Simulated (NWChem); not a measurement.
System: 1,3-cyclohexadiene (C$_{6}$H$_{8}$); SMILES C1C=CCCC=1

```xyz
14

C     -0.0652    -1.4197    -0.1078
C     -0.1092    -0.7232    -1.2566
C      0.1092     0.7232    -1.2566
C      0.0652     1.4197    -0.1078
C     -0.2445     0.7236     1.1878
C      0.2445    -0.7236     1.1878
H     -0.1917    -2.5066    -0.1107
H     -0.2863    -1.2311    -2.2088
H      0.2863     1.2311    -2.2088
H      0.1917     2.5066    -0.1107
H     -1.3435     0.7460     1.3377
H      0.1833     1.2713     2.0418
H     -0.1833    -1.2713     2.0418
H      1.3435    -0.7460     1.3377
```
Atoms are numbered in this order, from 1.

All runs: NWChem. Structure relaxed at the PBE0/def2-SVP level. Level M06-L/def2-SVP: energy and gradient on several grids; changes count from the extra-fine grid, which is no exact limit either.

```csv
grid,size of the energy change (μHa),largest change of a gradient component (μHa/bohr),"time, medium = 1 (rough)"
xcoarse,20000,5000,about 1
coarse,300,2000,about 1
medium,40,200,about 1
fine,< 10,80,2
xfine,< 10,< 30,4
```
